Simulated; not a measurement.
# Cs2NdSe: what a guessed cell relaxes into, part 2 of 2

The task: take a trial cell of Cs2NdSe to zero force and stress.

DFT PBE, scalar-relativistic, plane waves, PAW; 4f electrons in the core of a trivalent norm-conserving potential. The steps go on from the part before.

## Step 4: Full relaxation

The end of the coarse run is made exact in the group found at a tolerance of 0.06 Å and reduced to its primitive cell.

File input.yaml:

```yaml
crystal:
  lattice:
    - [6.8540317289, 0.0, 0.0]
    - [-3.4270158645, 5.9357655956, 0.0]
    - [0.0, 0.0, 5.6656214819]
  atoms:
    - { symbol: Cs, position: [0.3333333333, 0.6666666667, 0.5] }
    - { symbol: Cs, position: [0.6666666667, 0.3333333333, 0.5] }
    - { symbol: Nd, position: [0.0, 0.0, 0.0] }
    - { symbol: Se, position: [0.0, 0.0, 0.5] }
basis:
  ecutwfc: 660
kpoints:
  mp_grid: { grid: [12, 12, 8] }
hamiltonian:
  xc: pbe
  pseudopotentials:
    kind: paw
    paw: { Nd: "pseudopotentials/pbe/nc/lanthanide_3plus/Nd.nc.paw" }
scf:
  occupations: { method: gaussian, width: 0.1 }
output:
  forces: true
  stress: true
  eigenvalues: true
relax:
  adjacent_minimum: "off"
  f_tol: 0.01
  max_steps: 80
  cell: { stress_tol: 0.05 }
```

On the command line:

```sh
$ dft run input.yaml --threads 1 --pin off --max-ram 2560MiB --backend cpu --events-out ev --progress --plain --runs-dir out
```

Standard output:

```text
Warning: RAYON_NUM_THREADS=1 ignored (pool sized by the plan → 1); use --threads N
Nd: read from a norm-conserving record beside PAW files; such a site has no one-centre terms, and under a hybrid no exact exchange with its core (scaled_semilocal), whatever hamiltonian.pseudopotentials.frozen_core_exchange says
Engine: dft, x86_64-unknown-linux-gnu
Pseudopotentials: kind: paw
Pseudopotential: Cs, paw, valence charge 9, recommended cutoff 420 eV (normal), Cs.paw
Pseudopotential: Nd, nc, valence charge 11, recommended cutoff 653.07327 eV (normal), <dir>
Pseudopotential: Se, paw, valence charge 16, recommended cutoff 420 eV (normal), Se.paw
Functional definition: PBE
  parameter kappa = 0.804
  parameter beta = 0.06672455060314922
  exchange = pbe_x(kappa = kappa, mu = beta*pi^2/3)
  correlation = pbe_c(beta = beta)
Crystal: 4 atoms, lattice volume = 230.500 Å³
Basis set: ecut = 660 eV, 8909 PW (Γ), exchange–correlation on 120×120×96 points (8 copies of the dense FFT grid, shifted against one another)
Bands: 27, of which v1, the nominal top of the filled ones, is band 23 counted from 1 (22 counted from 0)
Symmetry: 24 space group operations
Space group: P6/mmm (ITA 191), of the structure as read, at distance tolerance 6.1e-5 Å
k-points: 95 of 1152
Non-local potential: Cs, projectors of the file, l = 0: 3, l = 1: 2, l = 2: 2, l = 3: 2
Non-local potential: Nd, projectors of the file, l = 0: 2, l = 1: 2, l = 2: 2, l = 3: 1
Non-local potential: Se, projectors of the file, l = 0: 2, l = 1: 2, l = 2: 3, l = 3: 1
PAW form: soft (Blöchl's): semilocal exchange-correlation on the pseudo side does not see the compensation charge
PAW one-centre angular grid: Cs, 194 points (default); XC on 64 Gauss nodes
PAW one-centre angular grid: Se, 590 points (default); XC on 64 Gauss nodes
Initial density: superposition of atomic densities (chi_scale 0.1, normalization cell, long waves kept (reshape's long-wave potential 0.01 eV rms))
Initial wavefunctions: pseudopotential atomic-orbital guess
Functional: x = pbe(κ = 0.804, μ = 0.2195149727645171), c = pbe(β = 0.06672455060314922)
SCF iter   1: F=—  HF=-17855.955510 eV  |F-HF|=—  |Δ(HF+E_count)|=         —  Δρ=4.50e-2  dr2=1.20e1  ethr=3.10e-3  ⟨swp⟩=7.8  Hψ=12084  notcnv=0
preconditioner: auto → Kerker (q_TF=auto, 2.078 Å⁻¹)  [metal: Δε(μ)=0.003 eV  Ē_g=7.911 eV  σ=0.100 eV  W_gap=0.02  n_scr=26 (ndim 8)  ℏωp=11.7 eV  f_vac=0.000  D(μ)=7.50/eV (n_scr^D=58)]
SCF iter   2: F=—  HF=-17853.205375 eV  |F-HF|=—  |Δ(HF+E_count)|=    2.75e0  Δρ=1.79e-2  dr2=1.88e0  ethr=3.10e-3  ⟨swp⟩=3.3  Hψ=6703  notcnv=0
SCF iter   3: F=—  HF=-17852.536947 eV  |F-HF|=—  |Δ(HF+E_count)|=   6.68e-1  Δρ=7.90e-3  dr2=4.14e-1  ethr=3.10e-3  ⟨swp⟩=2.6  Hψ=5812  notcnv=0
SCF iter   4: F=—  HF=-17852.416552 eV  |F-HF|=—  |Δ(HF+E_count)|=   1.20e-1  Δρ=3.19e-3  dr2=8.39e-2  ethr=9.20e-4  ⟨swp⟩=2.9  Hψ=4308  notcnv=0
SCF iter   5: F=—  HF=-17852.398308 eV  |F-HF|=—  |Δ(HF+E_count)|=   1.82e-2  Δρ=1.20e-3  dr2=1.08e-2  ethr=1.86e-4  ⟨swp⟩=2.4  Hψ=3925  notcnv=0
SCF iter   6: F=—  HF=-17852.396843 eV  |F-HF|=—  |Δ(HF+E_count)|=   1.47e-3  Δρ=2.72e-4  dr2=7.59e-4  ethr=2.40e-5  ⟨swp⟩=2.3  Hψ=4294  notcnv=0
SCF iter   7: F=—  HF=-17852.396785 eV  |F-HF|=—  |Δ(HF+E_count)|=   5.79e-5  Δρ=1.29e-4  dr2=1.64e-4  ethr=1.69e-6  ⟨swp⟩=2.4  Hψ=5073  notcnv=0
SCF iter   8: F=—  HF=-17852.396751 eV  |F-HF|=—  |Δ(HF+E_count)|=   3.36e-5  Δρ=5.80e-5  dr2=2.02e-5  ethr=3.63e-7  ⟨swp⟩=2.0  Hψ=3221  notcnv=0
SCF iter   9: F=—  HF=-17852.396699 eV  |F-HF|=—  |Δ(HF+E_count)|=   5.26e-5  Δρ=1.73e-5  dr2=1.46e-6  ethr=4.49e-8  ⟨swp⟩=2.0  Hψ=4742  notcnv=0
SCF iter  10: F=-17852.396699 eV  HF=-17852.396699 eV  |F-HF|=5.80e-8  |Δ(HF+E_count)|=   6.00e-7  Δρ=4.15e-6  dr2=5.65e-8  ethr=2.22e-10  ⟨swp⟩=7.5  Hψ=15449  notcnv=0
SCF 1 converged in 10 iterations: F = -17852.396699 eV  dr2 = 5.65e-8
relax step   1: F+E_penalty+E_count = -17852.39669930 eV  Δ(F+E_penalty+E_count) = +0.000e0 eV  max|allowed force component| = 3.759e-18 eV/Å  Δτ_max = 0.0000 Å  P = -0.037 GPa  Ω = 230.500 Å³  (10 SCF iters, dr2 threshold 1.00e-7 eV, accepted)
Crystal: 4 atoms, lattice volume = 230.100 Å³
Basis set: ecut = 660 eV, 8861 PW (Γ), exchange–correlation on 120×120×96 points (8 copies of the dense FFT grid, shifted against one another)
Initial density: handed on by an earlier stage of this run
Initial wavefunctions: those handed on with the density
iter 1 solved again at ethr=4.23e-7 eV; its pass at ethr=3.10e-3 eV (dr2=1.90e-4 eV) is discarded
SCF iter   1: F=—  HF=-17852.398482 eV  |F-HF|=—  |Δ(HF+E_count)|=         —  Δρ=2.25e-4  dr2=2.45e-4  ethr=4.23e-7  ⟨swp⟩=3.0  Hψ=16177  notcnv=0
preconditioner: auto → Kerker (q_TF=auto, 2.079 Å⁻¹)  [metal: Δε(μ)=0.009 eV  Ē_g=7.765 eV  σ=0.100 eV  W_gap=0.05  n_scr=26 (ndim 8)  ℏωp=11.2 eV  f_vac=0.000  D(μ)=7.00/eV (n_scr^D=46)]
SCF iter   2: F=—  HF=-17852.398437 eV  |F-HF|=—  |Δ(HF+E_count)|=   4.52e-5  Δρ=1.33e-4  dr2=8.61e-5  ethr=4.23e-7  ⟨swp⟩=1.9  Hψ=2777  notcnv=0
SCF iter   3: F=—  HF=-17852.398416 eV  |F-HF|=—  |Δ(HF+E_count)|=   2.07e-5  Δρ=2.09e-5  dr2=1.50e-6  ethr=1.91e-7  ⟨swp⟩=2.1  Hψ=3745  notcnv=0
SCF iter   4: F=-17852.398417 eV  HF=-17852.398417 eV  |F-HF|=9.94e-8  |Δ(HF+E_count)|=   5.16e-7  Δρ=6.17e-6  dr2=2.41e-7  ethr=6.58e-10  ⟨swp⟩=8.6  Hψ=12913  notcnv=0
SCF 2 converged in 4 iterations: F = -17852.398417 eV  dr2 = 2.41e-7
relax step   2: F+E_penalty+E_count = -17852.39841668 eV  Δ(F+E_penalty+E_count) = -1.717e-3 eV  max|allowed force component| = 5.060e-18 eV/Å  Δτ_max = 0.0000 Å  P = +0.084 GPa  Ω = 230.100 Å³  energy of the carried Pulay correction = +1.590e-6 eV  (4 SCF iters, dr2 threshold 2.96e-7 eV, accepted)
Crystal: 4 atoms, lattice volume = 231.063 Å³
iter 1 solved again at ethr=4.35e-7 eV; its pass at ethr=3.10e-3 eV (dr2=1.96e-4 eV) is discarded
SCF iter   1: F=—  HF=-17852.399172 eV  |F-HF|=—  |Δ(HF+E_count)|=         —  Δρ=1.70e-4  dr2=1.51e-4  ethr=4.35e-7  ⟨swp⟩=3.0  Hψ=15711  notcnv=0
preconditioner: auto → Kerker (q_TF=auto, 2.077 Å⁻¹)  [metal: Δε(μ)=0.012 eV  Ē_g=7.768 eV  σ=0.100 eV  W_gap=0.07  n_scr=26 (ndim 8)  ℏωp=11.2 eV  f_vac=0.000  D(μ)=6.91/eV (n_scr^D=46)]
SCF iter   2: F=—  HF=-17852.399144 eV  |F-HF|=—  |Δ(HF+E_count)|=   2.77e-5  Δρ=7.56e-5  dr2=4.41e-5  ethr=3.35e-7  ⟨swp⟩=2.0  Hψ=3354  notcnv=0
SCF iter   3: F=—  HF=-17852.399132 eV  |F-HF|=—  |Δ(HF+E_count)|=   1.18e-5  Δρ=2.83e-5  dr2=8.59e-6  ethr=9.80e-8  ⟨swp⟩=2.0  Hψ=3087  notcnv=0
SCF iter   4: F=—  HF=-17852.399077 eV  |F-HF|=—  |Δ(HF+E_count)|=   5.48e-5  Δρ=1.48e-5  dr2=1.41e-6  ethr=1.91e-8  ⟨swp⟩=2.0  Hψ=3604  notcnv=0
SCF iter   5: F=—  HF=-17852.399077 eV  |F-HF|=—  |Δ(HF+E_count)|=   1.46e-7  Δρ=4.17e-6  dr2=1.20e-7  ethr=3.13e-9  ⟨swp⟩=2.0  Hψ=3622  notcnv=0
SCF iter   6: F=-17852.399077 eV  HF=-17852.399077 eV  |F-HF|=1.49e-9  |Δ(HF+E_count)|=   6.27e-9  Δρ=1.16e-6  dr2=7.02e-9  ethr=7.53e-11  ⟨swp⟩=6.3  Hψ=11349  notcnv=0
SCF 3 converged in 6 iterations: F = -17852.399077 eV  dr2 = 7.02e-9
relax step   3: F+E_penalty+E_count = -17852.39907722 eV  Δ(F+E_penalty+E_count) = -6.605e-4 eV  max|allowed force component| = 7.517e-18 eV/Å  Δτ_max = 0.0000 Å  P = +0.073 GPa  Ω = 231.063 Å³  energy of the carried Pulay correction = -2.661e-6 eV  (6 SCF iters, dr2 threshold 3.39e-8 eV, accepted)
Crystal: 4 atoms, lattice volume = 233.101 Å³
Basis set: ecut = 660 eV, 9041 PW (Γ), exchange–correlation on 120×120×96 points (8 copies of the dense FFT grid, shifted against one another)
iter 1 solved again at ethr=1.68e-6 eV; its pass at ethr=3.10e-3 eV (dr2=7.55e-4 eV) is discarded
SCF iter   1: F=—  HF=-17852.399896 eV  |F-HF|=—  |Δ(HF+E_count)|=         —  Δρ=3.33e-4  dr2=5.83e-4  ethr=1.68e-6  ⟨swp⟩=3.0  Hψ=15452  notcnv=0
preconditioner: auto → Kerker (q_TF=auto, 2.074 Å⁻¹)  [metal: Δε(μ)=0.012 eV  Ē_g=7.769 eV  σ=0.100 eV  W_gap=0.07  n_scr=26 (ndim 8)  ℏωp=11.1 eV  f_vac=0.000  D(μ)=6.82/eV (n_scr^D=46)]
SCF iter   2: F=—  HF=-17852.399776 eV  |F-HF|=—  |Δ(HF+E_count)|=   1.20e-4  Δρ=1.36e-4  dr2=1.45e-4  ethr=1.30e-6  ⟨swp⟩=2.0  Hψ=3438  notcnv=0
SCF iter   3: F=—  HF=-17852.399739 eV  |F-HF|=—  |Δ(HF+E_count)|=   3.71e-5  Δρ=5.11e-5  dr2=2.87e-5  ethr=3.21e-7  ⟨swp⟩=2.0  Hψ=3066  notcnv=0
SCF iter   4: F=—  HF=-17852.399737 eV  |F-HF|=—  |Δ(HF+E_count)|=   2.31e-6  Δρ=2.88e-5  dr2=6.50e-6  ethr=6.38e-8  ⟨swp⟩=2.0  Hψ=3569  notcnv=0
SCF iter   5: F=—  HF=-17852.399680 eV  |F-HF|=—  |Δ(HF+E_count)|=   5.70e-5  Δρ=8.42e-6  dr2=4.72e-7  ethr=1.44e-8  ⟨swp⟩=2.0  Hψ=3506  notcnv=0
SCF iter   6: F=—  HF=-17852.399680 eV  |F-HF|=—  |Δ(HF+E_count)|=   1.10e-8  Δρ=2.36e-6  dr2=3.92e-8  ethr=1.05e-9  ⟨swp⟩=2.4  Hψ=4253  notcnv=0
SCF iter   7: F=-17852.399680 eV  HF=-17852.399680 eV  |F-HF|=5.85e-9  |Δ(HF+E_count)|=   4.38e-9  Δρ=1.02e-6  dr2=9.57e-9  ethr=3.72e-11  ⟨swp⟩=6.2  Hψ=11019  notcnv=0
SCF 4 converged in 7 iterations: F = -17852.399680 eV  dr2 = 9.57e-9
relax step   4: F+E_penalty+E_count = -17852.39967956 eV  Δ(F+E_penalty+E_count) = -6.023e-4 eV  max|allowed force component| = 4.192e-18 eV/Å  Δτ_max = 0.0000 Å  P = +0.010 GPa  Ω = 233.101 Å³  energy of the carried Pulay correction = -1.154e-5 eV  (7 SCF iters, dr2 threshold 1.67e-8 eV, accepted)
Initial wavefunctions: pseudopotential atomic-orbital guess (no wavefunctions were taken with the density)
iter 1 solved again at ethr=1.16e-7 eV; its pass at ethr=3.10e-3 eV (dr2=5.20e-5 eV) is discarded
SCF iter   1: F=—  HF=-17852.399578 eV  |F-HF|=—  |Δ(HF+E_count)|=         —  Δρ=1.58e-5  dr2=2.04e-8  ethr=1.16e-7  ⟨swp⟩=4.8  Hψ=21248  notcnv=0
eigensolver tolerance schedule: the retry pair's looser diagonalisation over-reported the residual by 2554.54 of it (diagonalisation noise at 0.11 of the residual, at the tolerance the schedule requests for it); recorded, not acted on — ethr = c·dr2/N_el stays at c = 1.0e-1
preconditioner: auto → Kerker (q_TF=auto, 2.074 Å⁻¹)  [metal: Δε(μ)=0.013 eV  Ē_g=7.766 eV  σ=0.100 eV  W_gap=0.07  n_scr=26 (ndim 8)  ℏωp=11.1 eV  f_vac=0.000  D(μ)=6.82/eV (n_scr^D=46)]
SCF iter   2: F=—  HF=-17852.399683 eV  |F-HF|=—  |Δ(HF+E_count)|=   1.05e-4  Δρ=7.95e-6  dr2=7.45e-9  ethr=4.52e-11  ⟨swp⟩=3.3  Hψ=6841  notcnv=0
SCF iter   3: F=—  HF=-17852.399690 eV  |F-HF|=—  |Δ(HF+E_count)|=   6.84e-6  Δρ=1.16e-6  dr2=2.43e-9  ethr=1.66e-11  ⟨swp⟩=2.0  Hψ=3591  notcnv=0
SCF iter   4: F=—  HF=-17852.399690 eV  |F-HF|=—  |Δ(HF+E_count)|=   8.97e-8  Δρ=6.65e-7  dr2=1.06e-9  ethr=5.40e-12  ⟨swp⟩=2.0  Hψ=3557  notcnv=0
SCF iter   5: F=—  HF=-17852.399690 eV  |F-HF|=—  |Δ(HF+E_count)|=   3.78e-8  Δρ=1.38e-7  dr2=9.12e-11  ethr=2.35e-12  ⟨swp⟩=2.9  Hψ=5104  notcnv=0
SCF iter   6: F=-17852.399690 eV  HF=-17852.399690 eV  |F-HF|=5.97e-10  |Δ(HF+E_count)|=  1.53e-10  Δρ=8.84e-8  dr2=8.74e-12  ethr=1.00e-12  ⟨swp⟩=5.9  Hψ=10567  notcnv=0
SCF 5 converged in 6 iterations: F = -17852.399690 eV  dr2 = 8.74e-12
relax step   5: F+E_penalty+E_count = -17852.39968975 eV  Δ(F+E_penalty+E_count) = -1.019e-5 eV  max|allowed force component| = 4.337e-18 eV/Å  Δτ_max = 0.0000 Å  P = +0.010 GPa  Ω = 233.101 Å³  stress off target by 1.57e-2 GPa  SCF on the basis re-selected at this cell (its energy is not comparable with the rows above)  (6 SCF iters)
basis re-selected at this cell: Δ(F+E_penalty+E_count) = -1.019e-5 eV, ΔP = -0.000 GPa vs the last step (what re-selecting the basis moved, of the pressure what is left beyond the Pulay correction that the steps carried, after the strain that the cell walked since its last selection, with what the two solves' SCF thresholds leave and, on support functions, any second-order correction that the steps lacked; it is no measure of the basis error at this ecutwfc). This SCF's stress stands 1.57e-2 GPa from its target on what of the cell is left free (relax.cell.stress_tol is 5.00e-2 GPa) and its largest allowed force component is 4.34e-18 eV/Å (relax.f_tol is 1.00e-2 eV/Å): within both
SCF converged after 6 iterations
Free energy (F): -17852.399690 eV
Harris-Foulkes:  -17852.399690 eV  (|F-HF|=5.97e-10)
Internal energy: -17852.365614 eV  (E = F + TS)
E sigma→0 (E₀):  -17852.382652 eV
Entropy (-TS):   -0.034076 eV (-8.519 meV/atom)
Fermi energy:    5.220072 eV
--- Per-component energies (eV) ---
  E_band       = -718.701627
  E_kinetic    = 640.289749
  E_local      = -5030.217847  (includes V_loc(G=0)·N_el)
  E_nonlocal   = -483.674244
  E_hartree    = 2252.090030
  E_xc         = -704.745379
  E_vxc        = -527.406978  (∫ρ·V_xc dr)
  E_paw        = -12044.387239  (= ΣΔE_a)
  E_vpaw       = 178.127727  (= ΣTr[D̂ρ^β])
  E_aug_tail   = -0.000062  (compensation charges beyond the density's cutoff)
  E_ewald      = -2481.720623
  E_smearing   = -0.034076  (= −TS)
  E_closure    = -0.000000  (closes the sum)
  Σ components = -17852.399690   (vs F -17852.399690, Δ=0.00e0)
--- Forces (eV/Å), atoms counted from 1 ---
  atom   1  Cs     0.00000000     0.00000000    -0.00000000
  atom   2  Cs    -0.00000000    -0.00000000     0.00000000
  atom   3  Nd     0.00000000     0.00000000     0.00000000
  atom   4  Se     0.00000000     0.00000000     0.00000000
  max |Σ_I F_I| component: 5.78e-19 eV/Å
--- Stress (GPa, compression-positive) ---
        0.015669       0.000000      -0.000000
        0.000000       0.015669      -0.000000
       -0.000000      -0.000000      -0.002039
  P = ⅓ Tr σ = 0.0098 GPa (0.098 kbar)
--- Band table (eV; the first three rows and the last of 95) ---
  k-point 0: bands = ["-42.8893", "-42.8893", "-42.8580", "-42.8580", "-42.8564", "-34.3271", "-18.4783", "-18.3334", "-15.4125", "-15.4125", "-15.4007", "-8.2242", "-5.6228", "-5.6228", "-5.2358", "-5.0306", "-4.9827", "-4.9827", "2.0236", "2.0236", "2.5191", "3.3847", "5.4663", "5.4663", "5.5585", "5.5585", "6.9684"]
  k-point 1: bands = ["-42.8893", "-42.8893", "-42.8580", "-42.8580", "-42.8564", "-34.3271", "-18.4781", "-18.3332", "-15.4123", "-15.4123", "-15.4117", "-8.1548", "-5.6218", "-5.6218", "-5.2458", "-5.0369", "-4.9824", "-4.9824", "1.9569", "1.9569", "2.1110", "3.4917", "5.4958", "5.4958", "5.6436", "5.6436", "6.9068"]
  k-point 2: bands = ["-42.8893", "-42.8893", "-42.8580", "-42.8580", "-42.8563", "-34.3273", "-18.4776", "-18.3328", "-15.4379", "-15.4117", "-15.4117", "-7.9804", "-5.6192", "-5.6192", "-5.2697", "-5.0521", "-4.9818", "-4.9818", "1.3155", "1.8123", "1.8123", "3.7657", "5.3582", "5.3582", "6.0976", "6.0976", "6.5556"]
  k-point 94: bands = ["-42.8893", "-42.8893", "-42.8580", "-42.8580", "-42.8562", "-34.3275", "-18.4053", "-18.4053", "-15.4746", "-15.4111", "-15.4111", "-7.7598", "-5.6347", "-5.3104", "-5.3104", "-5.1876", "-5.1876", "-4.8448", "0.3781", "1.6483", "1.6483", "4.6062", "5.5057", "5.5057", "6.0319", "6.0319", "6.9412"]
--- Relaxed structure (4 steps of the walk, 4 accepted, 1 SCFs on fresh bases) ---
  F+E_penalty+E_count = -17852.39968975 eV   max|allowed force component| = 4.337e-18 eV/Å   (the final SCF, on the basis selected at the relaxed cell)
  cell:  # Å, volume = 233.1012 Å³
    - [6.9118432681763835, 2.911102153599676e-11, 0.0]
    - [-3.4559216341134027, 5.98583185720265, 0.0]
    - [0.0, 0.0, 5.634121327630675]
  atoms:
    - { symbol: Cs, position: [0.3333333333333334, 0.6666666666666669, 0.5000000000000001] }
    - { symbol: Cs, position: [0.6666666666666667, 0.33333333333333337, 0.5000000000000001] }
    - { symbol: Nd, position: [-1.0054504376272196e-35, -3.717792915476796e-36, 0.0] }
    - { symbol: Se, position: [8.768875505830599e-36, -2.3658682190135414e-36, 0.5000000000000001] }
```

Wall time 13 min (1 thread of Intel Xeon at 2.50GHz (Skylake/Cascade Lake), shared host); peak memory 1.2 GiB.

The steps of the relaxation:

```
step  E - E(step 1) (eV/cell)  largest force component (eV/Å)  pressure (GPa)  volume (Å³)
   1                   0.0000                          0.0000           -0.04       230.50
   2                  -0.0017                          0.0000            0.08       230.10
   3                  -0.0024                          0.0000            0.07       231.06
   4                  -0.0030                          0.0000            0.01       233.10
   5                  -0.0030                          0.0000            0.01       233.10
```

Step 1 is the start. Step 5 repeats the geometry before it on a plane-wave basis chosen anew for that cell, so its energy need not be comparable with the rows above.

|  | before | after | change |
| --- | --- | --- | --- |
| a (Å) | 6.854 | 6.912 | +0.8 % |
| b (Å) | 6.854 | 6.912 | +0.8 % |
| c (Å) | 5.666 | 5.634 | -0.6 % |
| volume (Å³/atom) | 57.62 | 58.28 | +1.1 % |
| shortest distance (Å) | 2.833 | 2.817 | -0.6 % |
| space group (0.01 Å) | P6/mmm | P6/mmm | same |

Forces and stress were held to the start's 24 operations: a distortion of lower symmetry was not tested.

## Step 5: Variant: occupations.method fermi_dirac, occupations.width 0.15

File input.yaml:

```yaml
crystal:
  lattice:
    - [6.9118432682, 0.0, 0.0]
    - [-3.4559216341, 5.9858318572, 0.0]
    - [0.0, 0.0, 5.6341213276]
  atoms:
    - { symbol: Cs, position: [0.3333333333, 0.6666666667, 0.5] }
    - { symbol: Cs, position: [0.6666666667, 0.3333333333, 0.5] }
    - { symbol: Nd, position: [0.0, 0.0, 0.0] }
    - { symbol: Se, position: [0.0, 0.0, 0.5] }
basis:
  ecutwfc: 660
kpoints:
  mp_grid: { grid: [12, 12, 8] }
hamiltonian:
  xc: pbe
  pseudopotentials:
    kind: paw
    paw: { Nd: "pseudopotentials/pbe/nc/lanthanide_3plus/Nd.nc.paw" }
scf:
  occupations: { method: fermi_dirac, width: 0.15 }
output:
  forces: true
  eigenvalues: true
  stress: true
```

On the command line:

```sh
$ dft run input.yaml --threads 1 --pin off --max-ram 2560MiB --backend cpu --events-out ev --progress --plain --runs-dir out
```

Standard output (excerpt; [...] marks lines left out):

```text
Warning: RAYON_NUM_THREADS=1 ignored (pool sized by the plan → 1); use --threads N
Nd: read from a norm-conserving record beside PAW files; such a site has no one-centre terms, and under a hybrid no exact exchange with its core (scaled_semilocal), whatever hamiltonian.pseudopotentials.frozen_core_exchange says
band count auto-derived: 28, from the close of a first SCF at 27 (N_el = 45.0; filled up to band 23; 27 by the electrons, moments and atoms)
[...]
[... 5 set-up lines as earlier in the session ...]
[...]
Crystal: 4 atoms, lattice volume = 233.101 Å³
[...]
  atom   4  Se     0.00000000     0.00000000     0.00000000
[...]
--- Band table (eV; the first three rows and the last of 95) ---
[... band rows left out ...]
[...]
SCF iter   2: F=-17852.584162 eV  HF=-17852.584162 eV  |F-HF|=2.17e-8  |Δ(HF+E_count)|=   2.56e-7  Δρ=2.44e-6  dr2=2.58e-8  ethr=1.04e-10  ⟨swp⟩=8.0  Hψ=13126  notcnv=0
[...]
SCF converged after 12 iterations (10 of them on 27 bands)
Free energy (F): -17852.584162 eV
[...]
E sigma→0 (E₀):  -17852.411842 eV
Entropy (-TS):   -0.344640 eV (-86.160 meV/atom)
Fermi energy:    5.141224 eV
[...]
--- Forces (eV/Å), atoms counted from 1 ---
  atom   1  Cs     0.00000000     0.00000000     0.00000000
  atom   2  Cs    -0.00000000    -0.00000000     0.00000000
  atom   3  Nd     0.00000000     0.00000000     0.00000000
  atom   4  Se     0.00000000    -0.00000000     0.00000000
[...]
--- Stress (GPa, compression-positive) ---
       -0.049164       0.000000      -0.000000
        0.000000      -0.049164      -0.000000
       -0.000000      -0.000000       0.171074
  P = ⅓ Tr σ = 0.0242 GPa (0.242 kbar)
--- Band table (eV; the first three rows and the last of 95) ---
[...]
```

Run time: 5.1 min. Hardware: 1 thread of Intel Xeon at 2.50GHz (Skylake/Cascade Lake), shared host; peak memory 1.1 GiB.

| run | ending | energy change | pressure (GPa) | gap (eV) | force (eV/Å) | cycles | time |
| --- | --- | --- | --- | --- | --- | --- | --- |
| step 4 | converged | 0 | 0.0 | 0.00 | 0.00 | - | 13 min |
| variant | converged | -7.3 meV/atom (σ→0) | 0.0 | 0.00 | 0.00 | 12 | 5.1 min |

Changing the smearing moves the energy by -7.3 meV/atom (σ→0 values).

## Step 6: Results

What follows sums up all 2 parts. Changes of volume or cell count from the first structure of part 1.

```
                              quantity                                                                       value
symmetry at the end (tolerance 0.05 Å)                                                space group P6/mmm (No. 191)
                     conventional cell  a = 6.912 Å, b = 6.912 Å, c = 5.634 Å, α = 90.00°, β = 90.00°, γ = 120.00°
                                volume                                                               58.28 Å³/atom
              energy over the elements                                                               -0.45 eV/atom
                       gap on the mesh                                                                none (metal)
```

**Reading.** The space group P6/mmm (No. 191) is kept, and the volume per atom grows by 20.9 % from the first guess. A negative formation energy is needed for stability but isn't enough; other structures and compounds were not set against it here. No finished test with a distortion of lower symmetry is shown, so the end may be a saddle point. The runs treat Nd without spin-orbit coupling. Spin polarisation is off in the runs that give these values; a magnetic solution could lie lower. The lanthanide's 4f electrons sit in the core of its potential, so it is trivalent by construction and shows no f bands or moments.

